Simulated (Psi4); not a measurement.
**SiH4Te (SMILES [SiH3][TeH]): CAM-B3LYP/def2-TZVP (core potential)**

What is the vertical singlet–triplet gap of SiH4Te at CAM-B3LYP/def2-TZVP (core potential)? 

The results are computed with Psi4 1.11.

1 further run of the same task is left out (set aside as unsound or not needed).

## Step 1: The structure to begin with

SiH4Te: 6 atoms, total charge 0, spin state singlet. SMILES: `[SiH3][TeH]`. The shape is that of a PBE0-D4/def2-TZVP optimisation.

Bond lengths: Si1–Te2 2.494 Å, Si1–H3 1.484 Å, Si1–H4 1.484 Å, Si1–H5 1.484 Å, Te2–H6 1.658 Å. Angles: Si1–Te2–H6 91.7°, Te2–Si1–H3 111.4°, Te2–Si1–H4 104.9°, Te2–Si1–H5 111.4°, H3–Si1–H4 109.9°, H3–Si1–H5 109.3°, H4–Si1–H5 109.9°.

## Step 2: Energy and gradient at CAM-B3LYP/def2-TZVP (core potential)

h4site.inp reads:

```
memory 1.6 GB

molecule {
  0 1
  Si    -0.296600    -0.269700    -0.519700
  Te    -0.105900     0.800200     1.725000
  H      0.381100    -1.589500    -0.550900
  H     -1.754100    -0.446400    -0.735900
  H      0.269400     0.597600    -1.582500
  H      1.548100     0.843900     1.617900
  symmetry c1
  no_reorient
  no_com
}

set {
  basis def2-TZVP
  puream true
  e_convergence 1e-09
  d_convergence 1e-08
  scf_type pk
  dft_radial_points 99
  dft_spherical_points 590
}

gradient("cam-b3lyp")
```

Run with:

```console
$ psi4 -n 1 h4site.inp h4site.out
```

h4site.out, shortened:

```text
[...]
    !!!  WARNING: ECP capability is in beta. Please check occupations closely.  !!!
[...]
  Running in c1 symmetry.
[...]
  Nuclear repulsion =  109.024305306250710
[...]
  Multiplicity = 1
[...]
  Nalpha       = 21
  Nbeta        = 21
[...]
    Number of basis functions: 111
[...]
   @RKS iter   1:  -559.57374648817074   -1.88376e+00   7.80609e-03 ADIIS/DIIS
[...]
   @RKS iter  12:  -559.93444238242034   -5.34328e-12   2.36483e-09 DIIS
[...]
    Orbital Energies [Eh]
    ---------------------
    Doubly Occupied:
       1A    -66.204765     2A     -6.336167     3A     -5.368292
       4A     -4.472393     5A     -4.468716     6A     -4.461491
       7A     -3.727742     8A     -3.725650     9A     -3.725434
      10A     -1.668759    11A     -1.666920    12A     -1.660229
      13A     -1.657173    14A     -1.656383    15A     -0.726565
      16A     -0.608447    17A     -0.443139    18A     -0.427779
      19A     -0.406937    20A     -0.356535    21A     -0.284766
[...]
  @RKS Final Energy:  -559.93444238242034
   => Energetics <=
    Nuclear Repulsion Energy =            109.0243053062507101
    One-Electron Energy =               -1088.1513464000101976
    Two-Electron Energy =                 451.1462476477990435
    DFT Exchange-Correlation Energy =     -31.9536489364598069
    Empirical Dispersion Energy =           0.0000000000000000
    VV10 Nonlocal Energy =                  0.0000000000000000
    Total Energy =                       -559.9344423824202295
[...]
 Multipole Moments:
 ------------------------------------------------------------------------------------
     Multipole            Electronic (a.u.)      Nuclear  (a.u.)        Total (a.u.)
 ------------------------------------------------------------------------------------
 L = 1.  Multiply by 2.5417464519 to convert [e a0] to [Debye]
 Dipole X            :         11.8703087          -11.8098434            0.0604652
 Dipole Y            :        -28.1271604           28.0333312           -0.0938293
 Dipole Z            :        -62.3265227           62.1205890           -0.2059338
 Magnitude           :                                                    0.2342407
[...]
  -Total Gradient:
     Atom            X                  Y                   Z
    ------   -----------------  -----------------  -----------------
       1        0.000976139909     0.001212909497     0.002482291186
       2       -0.002076838339    -0.000020291641     0.000217451662
       3        0.001271411040    -0.002561476954    -0.000027119045
       4       -0.002730011769    -0.000171908231    -0.000076183828
       5        0.001063401614     0.001709998928    -0.002035677072
       6        0.001491227837    -0.000167098379    -0.000555682232
[...]
```

Wall time 41 s (1 thread of Intel Xeon Platinum 8488C (Sapphire Rapids), shared host); peak memory 0.79 GiB.

## Step 3: The triplet: the energy at UCAM-B3LYP/def2-TZVP (core potential)

calc.in reads:

```
memory 1600 MB

molecule system {
  0 3
  Si
  Te 1 r2
  H 1 r3 2 a3
  H 1 r4 3 a4 2 d4
  H 1 r5 3 a5 4 d5
  H 2 r6 1 a6 5 d6

  r2 = 2.493939
  r3 = 1.483955
  a3 = 111.44126
  r4 = 1.484005
  a4 = 109.8505
  d4 = -115.82882
  r5 = 1.483951
  a5 = 109.30259
  d5 = -120.61639
  r6 = 1.65804
  a6 = 91.68744
  d6 = -60.88213
  symmetry c1
  no_reorient
  no_com
}

set globals {
  basis def2-TZVP
  reference uks
  puream true
  e_convergence 1e-09
  d_convergence 1e-08
  scf_type pk
  dft_radial_points 99
  dft_spherical_points 590
  maxiter 200
}

e, wfn = energy('cam-b3lyp', return_wfn=True)
```

Run with:

```console
$ psi4 calc.in calc.out -n 1
```

calc.out, shortened:

```text
[...]
    !!!  WARNING: ECP capability is in beta. Please check occupations closely.  !!!
[...]
  Running in c1 symmetry.
[...]
  Nuclear repulsion =  109.024296419884138
[...]
  Multiplicity = 3
[...]
  Nalpha       = 22
  Nbeta        = 20
[...]
    Number of basis functions: 111
[...]
   @UKS iter   1:  -559.38973603546071   -1.72879e+00   7.80612e-03 DIIS/ADIIS
[...]
   @UKS iter  18:  -559.78583740283420   -1.98952e-11   9.14893e-09 DIIS
[...]
   @S^2 Observed:                2.007607439E+00
[...]
    Orbital Energies [Eh]
    ---------------------
    Alpha Occupied:
       1A    -66.186810     2A     -6.375834     3A     -5.353509
       4A     -4.514951     5A     -4.504193     6A     -4.502624
       7A     -3.712935     8A     -3.710480     9A     -3.710322
      10A     -1.708552    11A     -1.705352    12A     -1.704176
      13A     -1.697706    14A     -1.695172    15A     -0.765066
      16A     -0.613496    17A     -0.458779    18A     -0.431699
      19A     -0.414364    20A     -0.384120    21A     -0.348056
      22A     -0.139359
    Alpha Virtual:
      23A      0.010141    24A      0.066468    25A      0.069165
[...]
  @UKS Final Energy:  -559.78583740283420
   => Energetics <=
    Nuclear Repulsion Energy =            109.0242964198841378
    One-Electron Energy =               -1087.3602241496350871
    Two-Electron Energy =                 450.5133307001495950
    DFT Exchange-Correlation Energy =     -31.9632403732328783
    Empirical Dispersion Energy =           0.0000000000000000
    VV10 Nonlocal Energy =                  0.0000000000000000
    Total Energy =                       -559.7858374028342041
[...]
 Multipole Moments:
 ------------------------------------------------------------------------------------
     Multipole            Electronic (a.u.)      Nuclear  (a.u.)        Total (a.u.)
 ------------------------------------------------------------------------------------
 L = 1.  Multiply by 2.5417464519 to convert [e a0] to [Debye]
 Dipole X            :          1.9630518           -1.9078434            0.0552084
 Dipole Y            :         -1.0647536            1.0351987           -0.0295548
 Dipole Z            :         44.1459370          -44.1980092           -0.0520722
 Magnitude           :                                                    0.0814431
[...]
```

Run time: 44 s. Hardware: 1 thread of Intel Xeon Platinum 8488C (Sapphire Rapids), shared host; peak memory 0.79 GiB.

## Step 4: Outcome

At CAM-B3LYP/def2-TZVP (core potential):

| quantity | value |
| --- | --- |
| singlet: total energy | -559.93444 Eh |
| singlet: dipole moment | 0.60 D |
| singlet: HOMO energy | -7.75 eV |
| singlet: LUMO energy | 0.26 eV |
| singlet: HOMO–LUMO gap | 8.01 eV |
| singlet: largest force on an atom | 0.151 eV/Å |
| triplet: total energy | -559.78584 Eh |
| triplet: dipole moment | 0.21 D |
| triplet: HOMO energy (highest over α and β) | -3.79 eV |
| triplet: LUMO energy (lowest over α and β) | -3.79 eV |
| triplet: ⟨S²⟩ | 2.008 |
| vertical energy of the triplet above the singlet | 4.044 eV |

In words: At this shape the triplet lies 4.04 eV (390 kJ/mol) above the singlet.
